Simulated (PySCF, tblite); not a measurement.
# C7H5FO: changes of charge, part 2 of 3

tblite 0.8.0 and PySCF 2.14.0. Atoms count from 0.

## 11. Harmonic vibrations (C7H5FO+ (doublet), O=C[C]1C=CC(=[F+])C=C1): PBE0-D3(BJ)/def2-SVP

What the job is given:

```
{"job": {"xc": "PBE0", "basis": "def2-SVP", "d3": "d3bj", "grid": 2, "kind": "hessian"}, "charge": 1, "multiplicity": 2}
O      2.884819     0.119902    -1.191173
C      2.221404    -0.625480    -0.511054
C      0.835321    -0.244648    -0.168495
C      0.439756     1.120396    -0.339223
C     -0.837331     1.503449    -0.023076
C     -1.736273     0.507850     0.420015
F     -2.937478     0.850067     0.733155
C     -1.377544    -0.864280     0.552760
C     -0.095406    -1.236484     0.234389
H      2.593249    -1.628196    -0.206628
H      1.182062     1.842743    -0.687576
H     -1.179259     2.538417    -0.093114
H     -2.125964    -1.572839     0.915779
H      0.217135    -2.280032     0.323629
```

The program printed:

```text
coarse grid: 12880 points
cycle   1  E = -443.4044877024  dE =  1.967e+00  |g| = 6.388e-01  |ddm| = 3.206e+00
cycle   2  E = -441.0342326336  dE =  2.370e+00  |g| = 1.924e+00  |ddm| = 2.245e+00
cycle   3  E = -443.5049886572  dE = -2.471e+00  |g| = 3.912e-01  |ddm| = 2.112e+00
cycle   4  E = -443.5841395964  dE = -7.915e-02  |g| = 1.263e-01  |ddm| = 5.295e-01
cycle   5  E = -443.5882757475  dE = -4.136e-03  |g| = 9.316e-02  |ddm| = 2.562e-01
cycle   6  E = -443.5926277470  dE = -4.352e-03  |g| = 3.423e-02  |ddm| = 1.270e-01
cycle   7  E = -443.5934065552  dE = -7.788e-04  |g| = 2.190e-02  |ddm| = 5.012e-02
cycle   8  E = -443.5937459684  dE = -3.394e-04  |g| = 1.691e-02  |ddm| = 4.235e-02
cycle   9  E = -443.5943503701  dE = -6.044e-04  |g| = 1.293e-02  |ddm| = 9.766e-02
cycle  10  E = -443.5946597719  dE = -3.094e-04  |g| = 1.073e-02  |ddm| = 7.737e-02
cycle  11  E = -443.5948351186  dE = -1.753e-04  |g| = 6.116e-03  |ddm| = 6.797e-02
cycle  12  E = -443.5948766992  dE = -4.158e-05  |g| = 4.231e-03  |ddm| = 7.200e-02
cycle  13  E = -443.5948875045  dE = -1.081e-05  |g| = 1.377e-03  |ddm| = 2.947e-02
cycle  14  E = -443.5948884483  dE = -9.438e-07  |g| = 8.908e-04  |ddm| = 1.697e-03
final grid: 128128 points
cycle  15  E = -443.6644722602  dE =  2.149e-06  |g| = 9.561e-03  |ddm| = 2.412e-02
cycle  16  E = -443.6641854420  dE =  2.868e-04  |g| = 2.729e-02  |ddm| = 3.819e-02
cycle  17  E = -443.6645146821  dE = -3.292e-04  |g| = 2.091e-03  |ddm| = 2.891e-02
cycle  18  E = -443.6645169003  dE = -2.218e-06  |g| = 1.040e-03  |ddm| = 3.424e-03
cycle  19  E = -443.6645175189  dE = -6.186e-07  |g| = 7.502e-04  |ddm| = 1.394e-03
cycle  20  E = -443.6645180986  dE = -5.798e-07  |g| = 7.044e-04  |ddm| = 2.443e-03
cycle  21  E = -443.6645188081  dE = -7.094e-07  |g| = 4.547e-04  |ddm| = 3.241e-03
cycle  22  E = -443.6645192690  dE = -4.609e-07  |g| = 1.119e-04  |ddm| = 4.602e-03
cycle  23  E = -443.6645192941  dE = -2.512e-08  |g| = 3.508e-05  |ddm| = 9.806e-04
cycle  24  E = -443.6645192967  dE = -2.564e-09  |g| = 1.642e-05  |ddm| = 2.457e-04
cycle  25  E = -443.6645192973  dE = -6.291e-10  |g| = 1.497e-05  |ddm| = 6.139e-05
cycle  26  E = -443.6645192977  dE = -3.898e-10  |g| = 5.212e-06  |ddm| = 1.442e-04
cycle  27  E = -443.6645192977  dE = -2.876e-11  |g| = 3.845e-06  |ddm| = 2.586e-05
converged SCF energy = -443.6645192977

mode    cm-1
  1      83.6
  2     155.1
  3     206.8
  4     284.3
  5     372.6
  6     395.0
  7     427.1
  8     516.5
  9     580.6
 10     589.5
 11     716.6
 12     765.4
 13     805.6
 14     849.4
 15     870.6
 16     979.9
 17     994.7
 18    1013.0
 19    1022.0
 20    1127.3
 21    1159.9
 22    1214.3
 23    1269.1
 24    1315.3
 25    1379.6
 26    1415.0
 27    1462.1
 28    1523.1
 29    1533.8
 30    1673.7
 31    1709.9
 32    3036.3
 33    3228.5
 34    3237.3
 35    3243.8
 36    3248.1
ZPE 265.602  H(298)-E 287.423  G(298)-E 179.934 kJ/mol  S 360.52 J/(mol K)
```

It took 18 min on 1 thread of Intel Xeon Platinum 8488C, shared host; peak memory 2.5 GiB.

Zero-point energy 265.60 kJ/mol (xTB gave 249.09).

## 12. Single point (C7H5FO): wB97X-D3(BJ)/ma-def2-TZVP

Geometry: PBE0-D3(BJ)/def2-SVP, that of another charge or spin state.

The job, as its differences from that of step 11:

```diff
@@ -1,2 +1,2 @@
-{"job": {"xc": "PBE0", "basis": "def2-SVP", "d3": "d3bj", "grid": 2, "kind": "hessian"}, "charge": 1, "multiplicity": 2}
+{"job": {"kind": "sp", "xc": "wB97X", "basis": "ma-def2-TZVP", "d3": "d3bj", "grid": 2}, "charge": 0, "multiplicity": 1}
 O      2.884819     0.119902    -1.191173
```

The program printed:

```text
coarse grid: 12880 points
cycle   1  E = -444.9417721353  dE =  2.108e+00  |g| = 9.485e-01  |ddm| = 4.004e+00
cycle   2  E = -444.8114152194  dE =  1.304e-01  |g| = 1.352e+00  |ddm| = 2.852e+00
cycle   3  E = -445.1289067015  dE = -3.175e-01  |g| = 1.006e-01  |ddm| = 1.854e+00
cycle   4  E = -445.1305855493  dE = -1.679e-03  |g| = 6.718e-02  |ddm| = 2.375e-01
cycle   5  E = -445.1315225021  dE = -9.370e-04  |g| = 1.329e-02  |ddm| = 1.048e-01
cycle   6  E = -445.1315933422  dE = -7.084e-05  |g| = 5.210e-03  |ddm| = 4.691e-02
cycle   7  E = -445.1316080521  dE = -1.471e-05  |g| = 2.106e-03  |ddm| = 2.128e-02
cycle   8  E = -445.1316116561  dE = -3.604e-06  |g| = 7.169e-04  |ddm| = 1.436e-02
final grid: 128128 points
cycle   9  E = -445.1155423529  dE = -6.118e-05  |g| = 6.714e-03  |ddm| = 1.146e-01
cycle  10  E = -445.1155404806  dE =  1.872e-06  |g| = 7.602e-03  |ddm| = 1.435e-02
cycle  11  E = -445.1155489045  dE = -8.424e-06  |g| = 7.976e-04  |ddm| = 6.204e-03
cycle  12  E = -445.1155490044  dE = -9.990e-08  |g| = 3.674e-04  |ddm| = 1.130e-03
cycle  13  E = -445.1155490301  dE = -2.568e-08  |g| = 8.221e-05  |ddm| = 7.800e-04
cycle  14  E = -445.1155490323  dE = -2.181e-09  |g| = 2.816e-05  |ddm| = 2.273e-04
converged SCF energy = -445.1155490323
```

Wall time 37 s (1 thread of Intel Xeon Platinum 8488C, shared host); peak memory 1.5 GiB.

## 13. Single point (C₇H₅FO+ (doublet), O=C[C]1C=CC(=[F+])C=C1): wB97X-D3(BJ)/ma-def2-TZVP

Geometry: PBE0-D3(BJ)/def2-SVP.

The job, as its differences from that of step 12:

```diff
@@ -1,2 +1,2 @@
-{"job": {"kind": "sp", "xc": "wB97X", "basis": "ma-def2-TZVP", "d3": "d3bj", "grid": 2}, "charge": 0, "multiplicity": 1}
+{"job": {"kind": "sp", "xc": "wB97X", "basis": "ma-def2-TZVP", "d3": "d3bj", "grid": 2}, "charge": 1, "multiplicity": 2}
 O      2.884819     0.119902    -1.191173
```

The program printed:

```text
final grid: 128128 points
cycle   1  E = -444.7651101973  dE = -2.216e-02  |g| = 1.570e-01  |ddm| = 1.060e+00
cycle   2  E = -444.7708115392  dE = -5.701e-03  |g| = 1.199e-01  |ddm| = 3.158e-01
cycle   3  E = -444.7773555647  dE = -6.544e-03  |g| = 2.512e-02  |ddm| = 1.859e-01
cycle   4  E = -444.7776536618  dE = -2.981e-04  |g| = 9.344e-03  |ddm| = 2.667e-02
cycle   5  E = -444.7778109354  dE = -1.573e-04  |g| = 5.902e-03  |ddm| = 3.186e-02
cycle   6  E = -444.7778696251  dE = -5.869e-05  |g| = 2.594e-03  |ddm| = 1.611e-02
cycle   7  E = -444.7778839219  dE = -1.430e-05  |g| = 1.508e-03  |ddm| = 7.773e-03
cycle   8  E = -444.7778914027  dE = -7.481e-06  |g| = 8.028e-04  |ddm| = 7.124e-03
cycle   9  E = -444.7778944109  dE = -3.008e-06  |g| = 4.501e-04  |ddm| = 3.779e-03
cycle  10  E = -444.7778951361  dE = -7.252e-07  |g| = 2.437e-04  |ddm| = 2.124e-03
cycle  11  E = -444.7778952961  dE = -1.600e-07  |g| = 1.106e-04  |ddm| = 1.694e-03
cycle  12  E = -444.7778953217  dE = -2.558e-08  |g| = 6.083e-05  |ddm| = 5.086e-04
cycle  13  E = -444.7778953290  dE = -7.321e-09  |g| = 4.082e-05  |ddm| = 2.360e-04
converged SCF energy = -444.7778953290
```

Wall time 83 s (1 thread of Intel Xeon Platinum 8488C, shared host); peak memory 1.8 GiB.

## 14. Single point (C₇H₅FO): wB97X-D3(BJ)/ma-def2-TZVP in dichloromethane

Geometry: PBE0-D3(BJ)/def2-SVP.

What the job is given:

```
{"job": {"kind": "sp", "xc": "wB97X", "basis": "ma-def2-TZVP", "d3": "d3bj", "grid": 2, "solvent": "dichloromethane"}, "charge": 0, "multiplicity": 1}
O      3.121185     0.298929    -0.685971
C      2.289952    -0.502347    -0.340062
C      0.862430    -0.189060    -0.128195
C      0.396227     1.118200    -0.324644
C     -0.943145     1.420534    -0.131232
C     -1.810708     0.401166     0.259766
F     -3.093531     0.686083     0.443095
C     -1.374830    -0.904195     0.463189
C     -0.028961    -1.191872     0.266144
H      2.562649    -1.573558    -0.152609
H      1.113287     1.883085    -0.632218
H     -1.336739     2.428329    -0.276191
H     -2.092782    -1.666663     0.769733
H      0.338807    -2.210872     0.419338
```

The program printed:

```text
final grid: 128128 points
cycle   1  E = -445.1329929176  dE = -9.236e-04  |g| = 3.248e-02  |ddm| = 6.215e-01
cycle   2  E = -445.1329920859  dE =  8.317e-07  |g| = 3.824e-02  |ddm| = 1.967e-01
cycle   3  E = -445.1332378151  dE = -2.457e-04  |g| = 3.994e-03  |ddm| = 3.048e-02
cycle   4  E = -445.1332465677  dE = -8.753e-06  |g| = 1.949e-03  |ddm| = 4.821e-02
cycle   5  E = -445.1332480758  dE = -1.508e-06  |g| = 4.865e-04  |ddm| = 1.336e-02
cycle   6  E = -445.1332482172  dE = -1.414e-07  |g| = 2.101e-04  |ddm| = 2.523e-03
cycle   7  E = -445.1332482438  dE = -2.662e-08  |g| = 8.557e-05  |ddm| = 1.123e-03
cycle   8  E = -445.1332482488  dE = -4.981e-09  |g| = 3.303e-05  |ddm| = 5.582e-04
converged SCF energy = -445.1332482488
```

Run time: 34 s. Hardware: 1 thread of Intel Xeon Platinum 8488C, shared host; peak memory 1.7 GiB.

## 15. Single point (C7H5FO+ (doublet), O=C[C]1C=CC(=[F+])C=C1): wB97X-D3(BJ)/ma-def2-TZVP in dichloromethane

Geometry: PBE0-D3(BJ)/def2-SVP.

What the job is given:

```
{"job": {"kind": "sp", "xc": "wB97X", "basis": "ma-def2-TZVP", "d3": "d3bj", "grid": 2, "solvent": "dichloromethane"}, "charge": 1, "multiplicity": 2}
O      2.884819     0.119902    -1.191173
C      2.221404    -0.625480    -0.511054
C      0.835321    -0.244648    -0.168495
C      0.439756     1.120396    -0.339223
C     -0.837331     1.503449    -0.023076
C     -1.736273     0.507850     0.420015
F     -2.937478     0.850067     0.733155
C     -1.377544    -0.864280     0.552760
C     -0.095406    -1.236484     0.234389
H      2.593249    -1.628196    -0.206628
H      1.182062     1.842743    -0.687576
H     -1.179259     2.538417    -0.093114
H     -2.125964    -1.572839     0.915779
H      0.217135    -2.280032     0.323629
```

The program printed:

```text
final grid: 128128 points
cycle   1  E = -444.8607696774  dE = -1.362e-03  |g| = 3.628e-02  |ddm| = 6.043e-01
cycle   2  E = -444.8606469959  dE =  1.227e-04  |g| = 4.481e-02  |ddm| = 1.409e-01
cycle   3  E = -444.8613436869  dE = -6.967e-04  |g| = 4.378e-03  |ddm| = 3.622e-02
cycle   4  E = -444.8613829716  dE = -3.928e-05  |g| = 2.728e-03  |ddm| = 3.332e-02
cycle   5  E = -444.8614008040  dE = -1.783e-05  |g| = 1.800e-03  |ddm| = 1.239e-02
cycle   6  E = -444.8614149406  dE = -1.414e-05  |g| = 1.287e-03  |ddm| = 9.058e-03
cycle   7  E = -444.8614312713  dE = -1.633e-05  |g| = 7.956e-04  |ddm| = 1.507e-02
cycle   8  E = -444.8614383785  dE = -7.107e-06  |g| = 4.144e-04  |ddm| = 1.237e-02
cycle   9  E = -444.8614398741  dE = -1.496e-06  |g| = 2.281e-04  |ddm| = 5.679e-03
cycle  10  E = -444.8614401881  dE = -3.140e-07  |g| = 1.390e-04  |ddm| = 2.102e-03
cycle  11  E = -444.8614402931  dE = -1.050e-07  |g| = 9.234e-05  |ddm| = 9.871e-04
cycle  12  E = -444.8614403460  dE = -5.290e-08  |g| = 5.718e-05  |ddm| = 6.815e-04
cycle  13  E = -444.8614403658  dE = -1.979e-08  |g| = 2.833e-05  |ddm| = 5.254e-04
cycle  14  E = -444.8614403703  dE = -4.521e-09  |g| = 1.940e-05  |ddm| = 2.072e-04
converged SCF energy = -444.8614403703
```

Run time: 79 s. Hardware: 1 thread of Intel Xeon Platinum 8488C, shared host; peak memory 1.8 GiB.

## 16. Changes of charge: wB97X-D3(BJ)/ma-def2-TZVP

This step combines the energies above: geometries from PBE0-D3(BJ)/def2-SVP, zero-point and thermal terms from PBE0-D3(BJ)/def2-SVP.

What the job is given:

```
{"job": {"kind": "rx", "dirs": [1], "geom": {"xc": "PBE0", "basis": "def2-SVP", "d3": "d3bj", "grid": 1}, "hess": 1, "level": {"xc": "wB97X", "basis": "ma-def2-TZVP", "d3": "d3bj", "solvents": ["dichloromethane"]}}, "charge": 0, "multiplicity": 1}
O      3.121185     0.298929    -0.685971
C      2.289952    -0.502347    -0.340062
C      0.862430    -0.189060    -0.128195
C      0.396227     1.118200    -0.324644
C     -0.943145     1.420534    -0.131232
C     -1.810708     0.401166     0.259766
F     -3.093531     0.686083     0.443095
C     -1.374830    -0.904195     0.463189
C     -0.028961    -1.191872     0.266144
H      2.562649    -1.573558    -0.152609
H      1.113287     1.883085    -0.632218
H     -1.336739     2.428329    -0.276191
H     -2.092782    -1.666663     0.769733
H      0.338807    -2.210872     0.419338
```

Output (the driver's rows laid out field by field):

```text
ionisation and electron attachment, wB97X-D3(BJ)/ma-def2-TZVP // PBE0-D3(BJ)/def2-SVP

row 1
  change                  oxidation
  charge                  1
  multiplicity            2
  vertical_ev             9.5976
  vertical_s2             0.781
  formula                 C7H5FO
  smiles                  O=C[C]1C=CC(=[F+])C=C1
  kept                    yes
  pieces                  1
  point_group             C1
  adiabatic_electronic_ev 9.4433
  adiabatic_ev            9.4001
  free_energy_ev          9.3735
  s2                      0.785
  bonds_moved             5 6 1.327 1.288; 5 7 1.391 1.424; 2 3 1.402 1.431; 2 8 1.398 1.419
  spin_on                 2 C 0.429; 5 C 0.288; 0 O 0.184; 7 C 0.144
  charge_moved            2 C 0.179; 5 C 0.142; 0 O 0.123; 6 F 0.12
  vertical_back_ev        9.188
  relaxation_parent_ev    0.2553
  relaxation_ion_ev       0.1542
  reorganisation_ev       0.4095
  solution                solvent dichloromethane, absolute_potential_v 7.3264, solvation_parent_kj -21.84, solvation_ion_kj -219.35
```

Run time: 41 min. Hardware: 1 thread of Intel Xeon Platinum 8488C, shared host; peak memory 1.8 GiB.

Energy taken up on oxidation, or given off on reduction (eV; adiabatic with zero-point energy):

```csv
change,product,vertical,adiabatic,free energy,reorganisation,⟨S²⟩
oxidation (multiplicity 2),O=C[C]1C=CC(=[F+])C=C1,9.60,9.40,9.37,0.41,0.79
```

On oxidation to multiplicity 2 charge changes most on C2 (+0.18 e), C5 (+0.14 e), O0 (+0.12 e); the spin sits on C2 (0.43), C5 (0.29), O0 (0.18); the bond C5–F6 goes from 1.327 to 1.288 Å; the absolute potential is 7.33 V in dichloromethane.

## 17. Single point (C₇H₅FO): LC-wPBE/ma-def2-TZVP

Geometry: PBE0-D3(BJ)/def2-SVP.

The job, as its differences from that of step 16:

```diff
@@ -1,2 +1,2 @@
-{"job": {"kind": "rx", "dirs": [1], "geom": {"xc": "PBE0", "basis": "def2-SVP", "d3": "d3bj", "grid": 1}, "hess": 1, "level": {"xc": "wB97X", "basis": "ma-def2-TZVP", "d3": "d3bj", "solvents": ["dichloromethane"]}}, "charge": 0, "multiplicity": 1}
+{"job": {"kind": "sp", "xc": "LC-wPBE", "basis": "ma-def2-TZVP", "grid": 2}, "charge": 0, "multiplicity": 1}
 O      3.121185     0.298929    -0.685971
```

The program printed:

```text
coarse grid: 12880 points
cycle   1  E = -444.4958010929  dE =  2.188e+00  |g| = 9.840e-01  |ddm| = 3.939e+00
cycle   2  E = -444.3642230859  dE =  1.316e-01  |g| = 1.396e+00  |ddm| = 2.818e+00
cycle   3  E = -444.6926751475  dE = -3.285e-01  |g| = 1.003e-01  |ddm| = 1.805e+00
cycle   4  E = -444.6943759408  dE = -1.701e-03  |g| = 6.836e-02  |ddm| = 2.209e-01
cycle   5  E = -444.6953322425  dE = -9.563e-04  |g| = 1.504e-02  |ddm| = 1.019e-01
cycle   6  E = -444.6954114287  dE = -7.919e-05  |g| = 5.749e-03  |ddm| = 4.140e-02
cycle   7  E = -444.6954265644  dE = -1.514e-05  |g| = 2.181e-03  |ddm| = 1.899e-02
cycle   8  E = -444.6954304829  dE = -3.919e-06  |g| = 8.937e-04  |ddm| = 1.183e-02
final grid: 128128 points
cycle   9  E = -444.6764875642  dE = -1.028e-04  |g| = 8.999e-03  |ddm| = 1.835e-01
cycle  10  E = -444.6764851150  dE =  2.449e-06  |g| = 1.002e-02  |ddm| = 2.146e-02
cycle  11  E = -444.6764993664  dE = -1.425e-05  |g| = 8.017e-04  |ddm| = 6.671e-03
cycle  12  E = -444.6764995693  dE = -2.029e-07  |g| = 5.478e-04  |ddm| = 1.928e-03
cycle  13  E = -444.6764995678  dE =  1.477e-09  |g| = 1.227e-04  |ddm| = 7.473e-04
cycle  14  E = -444.6764995744  dE = -6.545e-09  |g| = 5.238e-05  |ddm| = 3.485e-04
converged SCF energy = -444.6764995744
```

It took 65 s on 1 thread of Intel Xeon Platinum 8488C, shared host; peak memory 1.3 GiB.

## 18. Single point (C₇H₅FO+ (doublet)): LC-wPBE/ma-def2-TZVP

Geometry: PBE0-D3(BJ)/def2-SVP, that of another charge or spin state.

The job, as its differences from that of step 17:

```diff
@@ -1,2 +1,2 @@
-{"job": {"kind": "sp", "xc": "LC-wPBE", "basis": "ma-def2-TZVP", "grid": 2}, "charge": 0, "multiplicity": 1}
+{"job": {"kind": "sp", "xc": "LC-wPBE", "basis": "ma-def2-TZVP", "grid": 2}, "charge": 1, "multiplicity": 2}
 O      3.121185     0.298929    -0.685971
```

The program printed:

```text
final grid: 128128 points
cycle   1  E = -444.3218458578  dE = -3.306e-10  |g| = 1.558e-05  |ddm| = 3.234e-05
converged SCF energy = -444.3218458578
```

It took 7.1 min on 1 thread of Intel Xeon Platinum 8488C, shared host; peak memory 1.6 GiB.

## 19. Single point (C₇H₅FO): LC-wPBE/ma-def2-TZVP

Geometry: PBE0-D3(BJ)/def2-SVP, that of another charge or spin state.

What the job is given:

```
{"job": {"kind": "sp", "xc": "LC-wPBE", "basis": "ma-def2-TZVP", "grid": 2}, "charge": 0, "multiplicity": 1}
O      2.884819     0.119902    -1.191173
C      2.221404    -0.625480    -0.511054
C      0.835321    -0.244648    -0.168495
C      0.439756     1.120396    -0.339223
C     -0.837331     1.503449    -0.023076
C     -1.736273     0.507850     0.420015
F     -2.937478     0.850067     0.733155
C     -1.377544    -0.864280     0.552760
C     -0.095406    -1.236484     0.234389
H      2.593249    -1.628196    -0.206628
H      1.182062     1.842743    -0.687576
H     -1.179259     2.538417    -0.093114
H     -2.125964    -1.572839     0.915779
H      0.217135    -2.280032     0.323629
```

The program printed:

```text
coarse grid: 12880 points
cycle   1  E = -444.4824646588  dE =  2.172e+00  |g| = 9.927e-01  |ddm| = 3.987e+00
cycle   2  E = -444.3459983417  dE =  1.365e-01  |g| = 1.409e+00  |ddm| = 2.800e+00
cycle   3  E = -444.6836271113  dE = -3.376e-01  |g| = 1.039e-01  |ddm| = 1.822e+00
cycle   4  E = -444.6854834653  dE = -1.856e-03  |g| = 6.942e-02  |ddm| = 2.429e-01
cycle   5  E = -444.6864867641  dE = -1.003e-03  |g| = 1.469e-02  |ddm| = 1.054e-01
cycle   6  E = -444.6865744449  dE = -8.768e-05  |g| = 5.686e-03  |ddm| = 4.764e-02
cycle   7  E = -444.6865918879  dE = -1.744e-05  |g| = 2.384e-03  |ddm| = 2.210e-02
cycle   8  E = -444.6865963935  dE = -4.506e-06  |g| = 9.133e-04  |ddm| = 1.508e-02
final grid: 128128 points
cycle   9  E = -444.6668746592  dE = -9.974e-05  |g| = 8.061e-03  |ddm| = 1.444e-01
cycle  10  E = -444.6668733036  dE =  1.356e-06  |g| = 8.731e-03  |ddm| = 1.692e-02
cycle  11  E = -444.6668842259  dE = -1.092e-05  |g| = 8.695e-04  |ddm| = 6.827e-03
cycle  12  E = -444.6668843621  dE = -1.362e-07  |g| = 5.399e-04  |ddm| = 1.499e-03
cycle  13  E = -444.6668844178  dE = -5.573e-08  |g| = 1.246e-04  |ddm| = 9.339e-04
cycle  14  E = -444.6668844258  dE = -7.954e-09  |g| = 5.522e-05  |ddm| = 4.899e-04
converged SCF energy = -444.6668844258
```

Run time: 64 s. Hardware: 1 thread of Intel Xeon Platinum 8488C, shared host; peak memory 1.5 GiB.

## 20. Single point (C₇H₅FO+ (doublet), O=C[C]1C=CC(=[F+])C=C1): LC-wPBE/ma-def2-TZVP

Geometry: PBE0-D3(BJ)/def2-SVP.

The job, as its differences from that of step 19:

```diff
@@ -1,2 +1,2 @@
-{"job": {"kind": "sp", "xc": "LC-wPBE", "basis": "ma-def2-TZVP", "grid": 2}, "charge": 0, "multiplicity": 1}
+{"job": {"kind": "sp", "xc": "LC-wPBE", "basis": "ma-def2-TZVP", "grid": 2}, "charge": 1, "multiplicity": 2}
 O      2.884819     0.119902    -1.191173
```

The program printed:

```text
final grid: 128128 points
cycle   1  E = -444.3147751286  dE = -2.463e-02  |g| = 1.524e-01  |ddm| = 1.043e+00
cycle   2  E = -444.3211676107  dE = -6.392e-03  |g| = 1.102e-01  |ddm| = 2.811e-01
cycle   3  E = -444.3267312982  dE = -5.564e-03  |g| = 2.385e-02  |ddm| = 1.683e-01
cycle   4  E = -444.3270950369  dE = -3.637e-04  |g| = 1.192e-02  |ddm| = 2.999e-02
cycle   5  E = -444.3273814206  dE = -2.864e-04  |g| = 7.007e-03  |ddm| = 4.255e-02
cycle   6  E = -444.3274736661  dE = -9.225e-05  |g| = 3.335e-03  |ddm| = 2.104e-02
cycle   7  E = -444.3274993790  dE = -2.571e-05  |g| = 2.135e-03  |ddm| = 1.219e-02
cycle   8  E = -444.3275164632  dE = -1.708e-05  |g| = 1.330e-03  |ddm| = 1.096e-02
cycle   9  E = -444.3275259429  dE = -9.480e-06  |g| = 8.208e-04  |ddm| = 7.283e-03
cycle  10  E = -444.3275290964  dE = -3.154e-06  |g| = 4.968e-04  |ddm| = 4.340e-03
cycle  11  E = -444.3275303791  dE = -1.283e-06  |g| = 2.770e-04  |ddm| = 3.905e-03
cycle  12  E = -444.3275306238  dE = -2.447e-07  |g| = 1.895e-04  |ddm| = 1.344e-03
cycle  13  E = -444.3275307879  dE = -1.641e-07  |g| = 1.494e-04  |ddm| = 9.479e-04
cycle  14  E = -444.3275309155  dE = -1.276e-07  |g| = 1.230e-04  |ddm| = 1.186e-03
cycle  15  E = -444.3275309988  dE = -8.330e-08  |g| = 8.105e-05  |ddm| = 1.072e-03
cycle  16  E = -444.3275310555  dE = -5.668e-08  |g| = 6.512e-05  |ddm| = 8.226e-04
cycle  17  E = -444.3275309677  dE =  8.782e-08  |g| = 4.192e-05  |ddm| = 8.930e-04
cycle  18  E = -444.3275309833  dE = -1.563e-08  |g| = 2.679e-05  |ddm| = 6.492e-04
cycle  19  E = -444.3275309886  dE = -5.286e-09  |g| = 1.766e-05  |ddm| = 3.345e-04
converged SCF energy = -444.3275309886
```

It took 2.2 min on 1 thread of Intel Xeon Platinum 8488C, shared host; peak memory 1.6 GiB.

(Continued in part 3 of 3.)
